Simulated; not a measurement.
# Sc2Ta: what a guessed cell relaxes into

Aim: relax a trial structure of Sc2Ta and see where it ends.

Program: an electronic-structure code. Level of theory: DFT PBE, scalar-relativistic, plane waves, PAW. These are calculated values, not measurements.

### 1 The starting structure

Symmetry: Fd-3m, No. 227, cubic system. Conventional cell: a = 7.758 Å, b = 7.758 Å, c = 7.758 Å, α = 90.00°, β = 90.00°, γ = 90.00°. Sc (site symmetry -3m) is surrounded by 6 Sc at 2.74 Å. Ta (site symmetry -43m) is surrounded by 12 Sc at 3.22 Å and 4 Ta at 3.36 Å.

Coordinates:

```cif
data_structure
_symmetry_space_group_name_H-M 'P 1'
_symmetry_Int_Tables_number 1
_cell_length_a 5.4859
_cell_length_b 5.4859
_cell_length_c 5.4859
_cell_angle_alpha 60.000
_cell_angle_beta 60.000
_cell_angle_gamma 60.000
_cell_volume 116.74
loop_
_atom_site_label
_atom_site_type_symbol
_atom_site_fract_x
_atom_site_fract_y
_atom_site_fract_z
_atom_site_occupancy
Sc1 Sc 0.62500 0.62500 0.62500 1
Sc2 Sc 0.12500 0.62500 0.62500 1
Sc3 Sc 0.62500 0.62500 0.12500 1
Sc4 Sc 0.62500 0.12500 0.62500 1
Ta1 Ta 0.00000 0.00000 0.00000 1
Ta2 Ta 0.25000 0.25000 0.25000 1
```

A structure generator made this guess: species swapped into a database cell of EuAl2 (Fd-3m, No. 227), with Ta on the Eu sites and Sc on the Al sites. Lengths come from tabulated atomic sizes and are only a guess.

### 2 The guess as it stands, on a coarse mesh

Contents of input.yaml:

```yaml
crystal:
  lattice:
    - [0.0, 3.87912514, 3.87912514]
    - [3.87912514, 0.0, 3.87912514]
    - [3.87912514, 3.87912514, 0.0]
  atoms:
    - { symbol: Sc, position: [0.625, 0.625, 0.625] }
    - { symbol: Sc, position: [0.125, 0.625, 0.625] }
    - { symbol: Sc, position: [0.625, 0.625, 0.125] }
    - { symbol: Sc, position: [0.625, 0.125, 0.625] }
    - { symbol: Ta, position: [0.0, 0.0, 0.0] }
    - { symbol: Ta, position: [0.25, 0.25, 0.25] }
basis:
  ecutwfc: 420
kpoints:
  mp_grid: { grid: [4, 4, 4] }
hamiltonian:
  xc: pbe
scf:
  occupations: { method: gaussian, width: 0.1 }
  lower_state_search: "off"
output:
  forces: true
  stress: true
  eigenvalues: true
```

Launch:

```bash
dft run input.yaml --threads 1 --pin off --max-ram 2560MiB --backend cpu --events-out ev --progress --plain --runs-dir out
```

Output, cut to the lines that bear on the results:

```text
[...]
SCF converged after 7 iterations
Free energy (F): -28403.705821 eV
[...]
E sigma→0 (E₀):  -28403.689272 eV
Entropy (-TS):   -0.033098 eV (-5.516 meV/atom)
Fermi energy:    13.667706 eV
[...]
--- Forces (eV/Å), atoms counted from 1 ---
  atom   1  Sc     0.00000000    -0.00000000    -0.00000000
  atom   2  Sc     0.00000000    -0.00000000     0.00000000
  atom   3  Sc     0.00000000    -0.00000000    -0.00000000
  atom   4  Sc     0.00000000     0.00000000    -0.00000000
  atom   5  Ta     0.00000000     0.00000000     0.00000000
  atom   6  Ta     0.00000000     0.00000000     0.00000000
[...]
--- Stress (GPa, compression-positive) ---
        6.866232       0.000000       0.000000
       -0.000000       6.866232       0.000000
       -0.000000       0.000000       6.866232
  P = ⅓ Tr σ = 6.8662 GPa (68.662 kbar)
--- Band table (eV; the first three rows and the last of 8) ---
[...]
```

Run time: 2.8 s. Hardware: 1 thread of Intel Xeon at 2.70GHz, shared host; peak memory 0.42 GiB.

Read-out: pressure 6.9 GPa, largest force 0.00 eV/Å, gap on this mesh none (metal). A cheap, loose relaxation comes first.

### 3 Coarse relaxation

input.yaml, as its differences from that of step 2:

```diff
@@ -25 +25,6 @@
   eigenvalues: true
+relax:
+  adjacent_minimum: "off"
+  f_tol: 0.04
+  max_steps: 70
+  cell: { stress_tol: 0.4 }
```

Launch:

```bash
dft run input.yaml --threads 1 --pin off --max-ram 2560MiB --backend cpu --events-out ev --progress --plain --runs-dir out
```

Output:

```text
Warning: RAYON_NUM_THREADS=1 ignored (pool sized by the plan → 1); use --threads N
Engine: dft, x86_64-unknown-linux-gnu
Pseudopotentials: kind: paw
Pseudopotential: Sc, paw, valence charge 11, recommended cutoff 420 eV (normal), Sc.paw
Pseudopotential: Ta, paw, valence charge 13, recommended cutoff 420 eV (normal), Ta.paw
Functional definition: PBE
  parameter kappa = 0.804
  parameter beta = 0.06672455060314922
  exchange = pbe_x(kappa = kappa, mu = beta*pi^2/3)
  correlation = pbe_c(beta = beta)
Crystal: 6 atoms, lattice volume = 116.743 Å³
Basis set: ecut = 420 eV, 2277 PW (Γ), exchange–correlation on 80×80×80 points (8 copies of the dense FFT grid, shifted against one another)
Bands: 42, of which v1, the nominal top of the filled ones, is band 35 counted from 1 (34 counted from 0)
Symmetry: 48 space group operations
Space group: Fd-3m (ITA 227), of the structure as read, at distance tolerance 4.9e-5 Å
k-points: 8 of 64
Non-local potential: Sc, projectors of the file, l = 0: 3, l = 1: 2, l = 2: 3, l = 3: 1
Non-local potential: Ta, projectors of the file, l = 0: 3, l = 1: 2, l = 2: 2, l = 3: 1
PAW form: soft (Blöchl's): semilocal exchange-correlation on the pseudo side does not see the compensation charge
PAW one-centre angular grid: Sc, 590 points (default); XC on 64 Gauss nodes
PAW one-centre angular grid: Ta, 590 points (default); XC on 64 Gauss nodes
Initial density: superposition of atomic densities (neutral atoms: chi_scale 0, normalization atom), corrected by the library's trained network
Initial wavefunctions: pseudopotential atomic-orbital guess
Functional: x = pbe(κ = 0.804, μ = 0.2195149727645171), c = pbe(β = 0.06672455060314922)
SCF iter   1: F=—  HF=-28403.711916 eV  |F-HF|=—  |Δ(HF+E_count)|=         —  Δρ=6.76e-3  dr2=8.23e-2  ethr=1.77e-3  ⟨swp⟩=5.8  Hψ=1371  notcnv=0
preconditioner: auto → Kerker (q_TF=auto, 2.505 Å⁻¹)  [metal: Δε(μ)=0.052 eV  Ē_g=2.418 eV  σ=0.100 eV  W_gap=0.29  n_scr=26 (ndim 8)  ℏωp=16.1 eV  f_vac=0.000  D(μ)=6.68/eV (n_scr^D=58)]
SCF iter   2: F=—  HF=-28403.707106 eV  |F-HF|=—  |Δ(HF+E_count)|=   4.81e-3  Δρ=3.90e-3  dr2=2.49e-2  ethr=1.18e-4  ⟨swp⟩=1.5  Hψ=411  notcnv=0
SCF iter   3: F=—  HF=-28403.705880 eV  |F-HF|=—  |Δ(HF+E_count)|=   1.23e-3  Δρ=7.74e-4  dr2=9.99e-4  ethr=3.56e-5  ⟨swp⟩=2.0  Hψ=404  notcnv=0
SCF iter   4: F=—  HF=-28403.705810 eV  |F-HF|=—  |Δ(HF+E_count)|=   6.98e-5  Δρ=2.91e-4  dr2=8.28e-5  ethr=1.43e-6  ⟨swp⟩=2.0  Hψ=401  notcnv=0
SCF iter   5: F=—  HF=-28403.705821 eV  |F-HF|=—  |Δ(HF+E_count)|=   1.05e-5  Δρ=5.83e-5  dr2=4.05e-6  ethr=1.18e-7  ⟨swp⟩=1.9  Hψ=385  notcnv=0
SCF iter   6: F=—  HF=-28403.705821 eV  |F-HF|=—  |Δ(HF+E_count)|=   1.35e-7  Δρ=1.23e-5  dr2=2.11e-7  ethr=5.78e-9  ⟨swp⟩=3.0  Hψ=619  notcnv=0
SCF iter   7: F=-28403.705821 eV  HF=-28403.705821 eV  |F-HF|=2.32e-8  |Δ(HF+E_count)|=   1.46e-8  Δρ=3.53e-6  dr2=3.13e-8  ethr=1.43e-10  ⟨swp⟩=6.8  Hψ=1153  notcnv=0
SCF 1 converged in 7 iterations: F = -28403.705821 eV  dr2 = 3.13e-8
relax step   1: F+E_penalty+E_count = -28403.70582102 eV  Δ(F+E_penalty+E_count) = +0.000e0 eV  max|allowed force component| = 4.240e-18 eV/Å  Δτ_max = 0.0000 Å  P = +6.866 GPa  Ω = 116.743 Å³  (7 SCF iters, dr2 threshold 1.00e-7 eV, accepted)
Crystal: 6 atoms, lattice volume = 131.582 Å³
Basis set: ecut = 420 eV, 2637 PW (Γ), exchange–correlation on 80×80×80 points (8 copies of the dense FFT grid, shifted against one another)
Initial density: handed on by an earlier stage of this run
Initial wavefunctions: those handed on with the density
iter 1 solved again at ethr=1.03e-3 eV; its pass at ethr=3.10e-3 eV (dr2=7.21e-1 eV) is discarded
SCF iter   1: F=—  HF=-28403.892924 eV  |F-HF|=—  |Δ(HF+E_count)|=         —  Δρ=1.22e-2  dr2=7.59e-1  ethr=1.03e-3  ⟨swp⟩=1.0  Hψ=1668  notcnv=0
preconditioner: auto → Kerker (q_TF=auto, 2.456 Å⁻¹)  [metal: Δε(μ)=0.051 eV  Ē_g=2.268 eV  σ=0.100 eV  W_gap=0.28  n_scr=26 (ndim 8)  ℏωp=15.2 eV  f_vac=0.000  D(μ)=14.75/eV (n_scr^D=180)]
SCF iter   2: F=—  HF=-28403.827501 eV  |F-HF|=—  |Δ(HF+E_count)|=   6.54e-2  Δρ=4.60e-3  dr2=1.12e-1  ethr=1.03e-3  ⟨swp⟩=2.5  Hψ=440  notcnv=0
SCF iter   3: F=—  HF=-28403.816797 eV  |F-HF|=—  |Δ(HF+E_count)|=   1.07e-2  Δρ=8.12e-4  dr2=6.77e-4  ethr=1.59e-4  ⟨swp⟩=2.0  Hψ=400  notcnv=0
SCF iter   4: F=—  HF=-28403.816867 eV  |F-HF|=—  |Δ(HF+E_count)|=   6.99e-5  Δρ=1.52e-4  dr2=7.40e-5  ethr=9.68e-7  ⟨swp⟩=2.5  Hψ=579  notcnv=0
SCF iter   5: F=—  HF=-28403.816859 eV  |F-HF|=—  |Δ(HF+E_count)|=   7.46e-6  Δρ=2.81e-5  dr2=1.86e-6  ethr=1.06e-7  ⟨swp⟩=2.0  Hψ=411  notcnv=0
SCF iter   6: F=-28403.816859 eV  HF=-28403.816859 eV  |F-HF|=2.29e-8  |Δ(HF+E_count)|=   1.88e-9  Δρ=4.63e-6  dr2=4.53e-8  ethr=8.57e-10  ⟨swp⟩=6.8  Hψ=1303  notcnv=0
SCF 2 converged in 6 iterations: F = -28403.816859 eV  dr2 = 4.53e-8
relax step   2: F+E_penalty+E_count = -28403.81685936 eV  Δ(F+E_penalty+E_count) = -1.110e-1 eV  max|allowed force component| = 2.159e-17 eV/Å  Δτ_max = 0.0000 Å  P = -3.376 GPa  Ω = 131.582 Å³  energy of the carried Pulay correction = -3.349e-3 eV  (6 SCF iters, dr2 threshold 6.00e-7 eV, accepted)
Crystal: 6 atoms, lattice volume = 126.291 Å³
Basis set: ecut = 420 eV, 2445 PW (Γ), exchange–correlation on 80×80×80 points (8 copies of the dense FFT grid, shifted against one another)
iter 1 solved again at ethr=9.62e-5 eV; its pass at ethr=3.10e-3 eV (dr2=6.73e-2 eV) is discarded
SCF iter   1: F=—  HF=-28403.889397 eV  |F-HF|=—  |Δ(HF+E_count)|=         —  Δρ=3.92e-3  dr2=7.26e-2  ethr=9.62e-5  ⟨swp⟩=1.1  Hψ=1612  notcnv=0
preconditioner: auto → Kerker (q_TF=auto, 2.473 Å⁻¹)  [metal: Δε(μ)=0.040 eV  Ē_g=2.265 eV  σ=0.100 eV  W_gap=0.22  n_scr=26 (ndim 8)  ℏωp=15.5 eV  f_vac=0.000  D(μ)=12.10/eV (n_scr^D=168)]
SCF iter   2: F=—  HF=-28403.883001 eV  |F-HF|=—  |Δ(HF+E_count)|=   6.40e-3  Δρ=1.58e-3  dr2=1.20e-2  ethr=9.62e-5  ⟨swp⟩=1.8  Hψ=351  notcnv=0
SCF iter   3: F=—  HF=-28403.881916 eV  |F-HF|=—  |Δ(HF+E_count)|=   1.08e-3  Δρ=2.74e-4  dr2=7.51e-5  ethr=1.72e-5  ⟨swp⟩=1.9  Hψ=393  notcnv=0
SCF iter   4: F=—  HF=-28403.881927 eV  |F-HF|=—  |Δ(HF+E_count)|=   1.05e-5  Δρ=7.14e-5  dr2=1.81e-5  ethr=1.07e-7  ⟨swp⟩=2.4  Hψ=582  notcnv=0
iter 5 did not close the SCF: its close was put off for the readings that it lacked (scf_convergence_deferred on its scf_iter line)
SCF iter   5: F=-28403.881925 eV  HF=-28403.881925 eV  |F-HF|=1.29e-9  |Δ(HF+E_count)|=   1.35e-6  Δρ=1.03e-5  dr2=1.27e-7  ethr=2.59e-8  ⟨swp⟩=1.9  Hψ=393  notcnv=0
SCF iter   6: F=-28403.881925 eV  HF=-28403.881925 eV  |F-HF|=3.27e-9  |Δ(HF+E_count)|=   2.54e-8  Δρ=1.68e-6  dr2=6.38e-9  ethr=1.81e-10  ⟨swp⟩=3.5  Hψ=1213  notcnv=0
SCF 3 converged in 6 iterations: F = -28403.881925 eV  dr2 = 6.38e-9
relax step   3: F+E_penalty+E_count = -28403.88192542 eV  Δ(F+E_penalty+E_count) = -6.507e-2 eV  max|allowed force component| = 2.776e-17 eV/Å  Δτ_max = 0.0000 Å  P = -0.398 GPa  Ω = 126.291 Å³  energy of the carried Pulay correction = -2.201e-3 eV  (6 SCF iters, dr2 threshold 6.00e-7 eV, accepted)
Initial wavefunctions: pseudopotential atomic-orbital guess (no wavefunctions were taken with the density)
iter 1 solved again at ethr=2.68e-6 eV; its pass at ethr=3.10e-3 eV (dr2=1.88e-3 eV) is discarded
SCF iter   1: F=—  HF=-28403.884059 eV  |F-HF|=—  |Δ(HF+E_count)|=         —  Δρ=2.97e-4  dr2=5.08e-6  ethr=2.68e-6  ⟨swp⟩=2.6  Hψ=2082  notcnv=0
eigensolver tolerance schedule: the retry pair's looser diagonalisation over-reported the residual by 368.48 of it (diagonalisation noise at 0.47 of the residual, at the tolerance the schedule requests for it); recorded, not acted on — ethr = c·dr2/N_el stays at c = 1.0e-1
preconditioner: auto → Kerker (q_TF=auto, 2.473 Å⁻¹)  [metal: Δε(μ)=0.014 eV  Ē_g=2.282 eV  σ=0.100 eV  W_gap=0.08  n_scr=26 (ndim 8)  ℏωp=15.5 eV  f_vac=0.000  D(μ)=12.16/eV (n_scr^D=168)]
SCF iter   2: F=—  HF=-28403.884237 eV  |F-HF|=—  |Δ(HF+E_count)|=   1.78e-4  Δρ=1.52e-4  dr2=1.41e-6  ethr=7.26e-9  ⟨swp⟩=2.4  Hψ=453  notcnv=0
SCF iter   3: F=—  HF=-28403.884301 eV  |F-HF|=—  |Δ(HF+E_count)|=   6.44e-5  Δρ=5.52e-6  dr2=9.31e-9  ethr=2.01e-9  ⟨swp⟩=2.0  Hψ=619  notcnv=0
iter 4 did not close the SCF: its close was put off for the readings that it lacked (scf_convergence_deferred on its scf_iter line)
SCF iter   4: F=-28403.884301 eV  HF=-28403.884301 eV  |F-HF|=1.40e-9  |Δ(HF+E_count)|=   3.31e-8  Δρ=1.18e-6  dr2=8.68e-10  ethr=1.33e-11  ⟨swp⟩=2.4  Hψ=471  notcnv=0
iter 5 did not close the SCF: its close was put off for the readings that it lacked (scf_convergence_deferred on its scf_iter line)
SCF iter   5: F=-28403.884301 eV  HF=-28403.884301 eV  |F-HF|=7.28e-12  |Δ(HF+E_count)|=   1.78e-9  Δρ=1.42e-7  dr2=2.70e-11  ethr=1.24e-12  ⟨swp⟩=2.0  Hψ=400  notcnv=0
SCF iter   6: F=-28403.884301 eV  HF=-28403.884301 eV  |F-HF|=0.00e0  |Δ(HF+E_count)|=    0.00e0  Δρ=1.55e-8  dr2=2.12e-13  ethr=1.00e-12  ⟨swp⟩=2.2  Hψ=800  notcnv=0
SCF 4 converged in 6 iterations: F = -28403.884301 eV  dr2 = 2.12e-13
relax step   4: F+E_penalty+E_count = -28403.88430122 eV  Δ(F+E_penalty+E_count) = -2.376e-3 eV  max|allowed force component| = 8.481e-18 eV/Å  Δτ_max = 0.0000 Å  P = -0.396 GPa  Ω = 126.291 Å³  stress off target by 3.96e-1 GPa  SCF on the basis re-selected at this cell (its energy is not comparable with the rows above)  (6 SCF iters)
basis re-selected at this cell: Δ(F+E_penalty+E_count) = -2.376e-3 eV, ΔP = +0.002 GPa vs the last step (what re-selecting the basis moved, of the pressure what is left beyond the Pulay correction that the steps carried, after the strain that the cell walked since its last selection, with what the two solves' SCF thresholds leave and, on support functions, any second-order correction that the steps lacked; it is no measure of the basis error at this ecutwfc). This SCF's stress stands 3.96e-1 GPa from its target on what of the cell is left free (relax.cell.stress_tol is 4.00e-1 GPa) and its largest allowed force component is 8.48e-18 eV/Å (relax.f_tol is 4.00e-2 eV/Å): within both
SCF converged after 6 iterations
Free energy (F): -28403.884301 eV
Harris-Foulkes:  -28403.884301 eV  (|F-HF|=0.00e0)
Internal energy: -28403.823513 eV  (E = F + TS)
E sigma→0 (E₀):  -28403.853907 eV
Entropy (-TS):   -0.060788 eV (-10.131 meV/atom)
Fermi energy:    12.469747 eV
--- Per-component energies (eV) ---
  E_band       = -883.761745
  E_kinetic    = 1776.455441
  E_local      = -4459.752214  (includes V_loc(G=0)·N_el)
  E_nonlocal   = 365.082648
  E_hartree    = 1524.515564
  E_xc         = -852.684353
  E_vxc        = -922.781232  (∫ρ·V_xc dr)
  E_paw        = -20615.957729  (= ΣΔE_a)
  E_vpaw       = -691.797865  (= ΣTr[D̂ρ^β])
  E_aug_tail   = 0.000345  (compensation charges beyond the density's cutoff)
  E_ewald      = -6141.483216
  E_smearing   = -0.060788  (= −TS)
  E_closure    = 0.000000  (closes the sum)
  Σ components = -28403.884301   (vs F -28403.884301, Δ=0.00e0)
--- Forces (eV/Å), atoms counted from 1 ---
  atom   1  Sc     0.00000000    -0.00000000    -0.00000000
  atom   2  Sc     0.00000000     0.00000000    -0.00000000
  atom   3  Sc     0.00000000    -0.00000000     0.00000000
  atom   4  Sc     0.00000000    -0.00000000    -0.00000000
  atom   5  Ta    -0.00000000     0.00000000    -0.00000000
  atom   6  Ta     0.00000000     0.00000000     0.00000000
  max |Σ_I F_I| component: 1.16e-17 eV/Å
--- Stress (GPa, compression-positive) ---
       -0.395860       0.000000       0.000000
        0.000000      -0.395860       0.000000
        0.000000       0.000000      -0.395860
  P = ⅓ Tr σ = -0.3959 GPa (-3.959 kbar)
--- Band table (eV; the first three rows and the last of 8) ---
  k-point 0: bands = ["-55.2894", "-55.2821", "-36.3357", "-36.1112", "-36.1112", "-36.1112", "-21.7205", "-21.7205", "-21.7205", "-21.6601", "-21.6601", "-21.6601", "-15.8440", "-15.1921", "-15.1921", "-15.1921", "-14.9893", "-14.9893", "-14.5488", "-14.5488", "-14.5488", "-14.4802", "-14.4802", "-14.4802", "6.5911", "10.0477", "10.9500", "10.9500", "10.9500", "11.7185", "11.7185", "11.7185", "11.9576", "11.9576", "12.5047", "12.5047", "12.5047", "12.9935", "12.9935", "14.4672", "14.4672", "14.4672"]
  k-point 1: bands = ["-55.2886", "-55.2829", "-36.3127", "-36.1353", "-36.1112", "-36.1112", "-21.7243", "-21.7243", "-21.7192", "-21.6605", "-21.6566", "-21.6566", "-15.7360", "-15.1612", "-15.1462", "-15.1462", "-14.9560", "-14.9560", "-14.6409", "-14.6217", "-14.6217", "-14.5487", "-14.4918", "-14.4918", "7.1559", "10.1043", "10.5392", "10.9154", "10.9154", "11.2436", "11.8484", "11.8484", "12.2227", "12.2227", "12.4758", "12.5421", "12.5421", "13.0874", "13.0874", "14.3443", "14.4540", "14.4540"]
  k-point 2: bands = ["-55.2876", "-55.2839", "-36.2806", "-36.1685", "-36.1113", "-36.1113", "-21.7277", "-21.7277", "-21.7158", "-21.6631", "-21.6533", "-21.6533", "-15.6101", "-15.1066", "-15.1066", "-15.0081", "-14.9415", "-14.8224", "-14.8224", "-14.7962", "-14.7962", "-14.5486", "-14.4958", "-14.4958", "8.3447", "8.9945", "10.0767", "10.9306", "10.9306", "11.7449", "12.0601", "12.0601", "12.2319", "12.2319", "12.6968", "12.6968", "13.0911", "13.0974", "13.2699", "13.2699", "14.0130", "14.0130"]
  k-point 7: bands = ["-55.2857", "-55.2857", "-36.2249", "-36.2249", "-36.1115", "-36.1115", "-21.7325", "-21.7325", "-21.6905", "-21.6905", "-21.6472", "-21.6472", "-15.3437", "-15.3437", "-15.0155", "-15.0155", "-14.8639", "-14.8639", "-14.8358", "-14.8358", "-14.6464", "-14.6464", "-14.5806", "-14.5806", "9.2705", "9.2705", "10.0230", "10.0230", "11.5384", "11.5384", "11.9571", "11.9571", "12.2442", "12.2442", "12.5576", "12.5576", "12.7030", "12.7030", "13.4014", "13.4014", "13.9469", "13.9469"]
--- Relaxed structure (3 steps of the walk, 3 accepted, 1 SCFs on fresh bases) ---
  F+E_penalty+E_count = -28403.88430122 eV   max|allowed force component| = 8.481e-18 eV/Å   (the final SCF, on the basis selected at the relaxed cell)
  cell:  # Å, volume = 126.2912 Å³
    - [-4.33106622796125e-34, 3.9821198025252325, 3.9821198025252325]
    - [3.9821198025252325, -1.726057276143381e-33, 3.9821198025252325]
    - [3.9821198025252325, 3.9821198025252325, 2.866146768503771e-34]
  atoms:
    - { symbol: Sc, position: [0.6249999999999999, 0.6249999999999999, 0.6249999999999999] }
    - { symbol: Sc, position: [0.125, 0.6249999999999999, 0.6249999999999998] }
    - { symbol: Sc, position: [0.6249999999999999, 0.6249999999999999, 0.125] }
    - { symbol: Sc, position: [0.6249999999999999, 0.125, 0.6249999999999998] }
    - { symbol: Ta, position: [-7.667338889015319e-34, 4.3856905313416694e-34, 5.060897000810076e-34] }
    - { symbol: Ta, position: [0.24999999999999997, 0.24999999999999997, 0.24999999999999997] }
```

It took 13 s on 1 thread of Intel Xeon at 2.70GHz, shared host; peak memory 0.44 GiB.

Step by step:

```
step  E - E(step 1) (eV/cell)  largest force component (eV/Å)  pressure (GPa)  volume (Å³)
   1                   0.0000                          0.0000            6.87       116.74
   2                  -0.1110                          0.0000           -3.38       131.58
   3                  -0.1761                          0.0000           -0.40       126.29
   4                  -0.1785                          0.0000           -0.40       126.29
```

Step 1 is the start. Step 4 repeats the geometry before it on a plane-wave basis chosen anew for that cell, so its energy need not be comparable with the rows above.

Lengths and angles in the start's conventional setting:

|  | before | after | change |
| --- | --- | --- | --- |
| a (Å) | 7.758 | 7.964 | +2.7 % |
| b (Å) | 7.758 | 7.964 | +2.7 % |
| c (Å) | 7.758 | 7.964 | +2.7 % |
| volume (Å³/atom) | 19.46 | 21.05 | +8.2 % |
| shortest distance (Å) | 2.743 | 2.816 | +2.7 % |
| space group (0.01 Å) | Fd-3m | Fd-3m | same |

The run keeps the 48 symmetry operations of the start, so it could not have lowered the symmetry.

### 4 Spin check on a coarse mesh

Contents of input.yaml:

```yaml
crystal:
  lattice:
    - [0.0, 3.9821198025, 3.9821198025]
    - [3.9821198025, 0.0, 3.9821198025]
    - [3.9821198025, 3.9821198025, 0.0]
  atoms:
    - { symbol: Sc, position: [0.125, 0.125, 0.125], spin: 1.0 }
    - { symbol: Sc, position: [0.625, 0.125, 0.125], spin: 1.0 }
    - { symbol: Sc, position: [0.125, 0.125, 0.625], spin: 1.0 }
    - { symbol: Sc, position: [0.125, 0.625, 0.125], spin: 1.0 }
    - { symbol: Ta, position: [0.5, 0.5, 0.5] }
    - { symbol: Ta, position: [0.75, 0.75, 0.75] }
basis:
  ecutwfc: 420
kpoints:
  mp_grid: { grid: [4, 4, 4] }
hamiltonian:
  xc: pbe
scf:
  occupations: { method: gaussian, width: 0.1 }
  lower_state_search: "off"
output:
  forces: true
  stress: true
  eigenvalues: true
  populations: true
magnetization:
  spin_polarized: true
```

Launch:

```bash
dft run input.yaml --threads 1 --pin off --max-ram 2560MiB --backend cpu --events-out ev --progress --plain --runs-dir out
```

Output, cut to the lines that bear on the results:

```text
[...]
SCF converged after 19 iterations
Magnetization: 0.0001 μB (35.0000 up, 35.0000 down)
Absolute magnetization: 0.0001 μB (∫|ρ↑−ρ↓|, with the PAW one-centre terms)
Spin contamination: 0.0000 ħ² per cell (⟨S²⟩ above its minimum at these occupations)
Per-site moments (μB) at R_I (Å): [(5.690533343899181e-6, 1.1615108652860564), (5.690533344052913e-6, 1.1615108652860564), (5.690533344005553e-6, 1.1615108652860564), (5.690533343950856e-6, 1.1615108652860564), (1.4761919780283683e-5, 1.3619922169359668), (1.4761919780365378e-5, [...]
Free energy (F): -28403.884301 eV
[...]
E sigma→0 (E₀):  -28403.853907 eV
Entropy (-TS):   -0.060788 eV (-10.131 meV/atom)
Fermi energy:    12.469747 eV
[...]
--- Forces (eV/Å), atoms counted from 1 ---
  atom   1  Sc     0.00000000    -0.00000000    -0.00000000
  atom   2  Sc     0.00000000    -0.00000000     0.00000000
  atom   3  Sc     0.00000000     0.00000000     0.00000000
  atom   4  Sc     0.00000000    -0.00000000    -0.00000000
  atom   5  Ta    -0.00000000    -0.00000000    -0.00000000
  atom   6  Ta    -0.00000000    -0.00000000    -0.00000000
[...]
--- Stress (GPa, compression-positive) ---
       -0.395854      -0.000000       0.000000
       -0.000000      -0.395854       0.000000
        0.000000       0.000000      -0.395854
  P = ⅓ Tr σ = -0.3959 GPa (-3.959 kbar)
--- Band table (eV; the first three rows and the last of 16) ---
[...]
--- Löwdin populations: 6 sites ---
  site symbol       q [e]    m [muB]
     0     Sc     10.9054     0.0000
     1     Sc     10.9054     0.0000
     2     Sc     10.9054     0.0000
     3     Sc     10.9054     0.0000
     4     Ta     12.9011     0.0000
     5     Ta     12.9011     0.0000
  spilling = 0.008232 (of n_electrons = 70.000000)
```

It took 15 s on 1 thread of Intel Xeon at 2.70GHz, shared host; peak memory 0.46 GiB.

Per atom:

```
atom  Löwdin electrons
 Sc1             10.91
 Sc2             10.91
 Sc3             10.91
 Sc4             10.91
 Ta5             12.90
 Ta6             12.90
```

The Löwdin counts miss 0.58 of the 70 electrons, which the atomic orbitals do not span, so they are no charges.

The same cell is solved with trial moments on Sc. The largest site moment that stays is 0.00 μB and the cell's total 0.00 μB. The workflow keeps spin only above 0.25 μB on a site, so the next run goes without spin.

(Continued in part 2 of 2.)
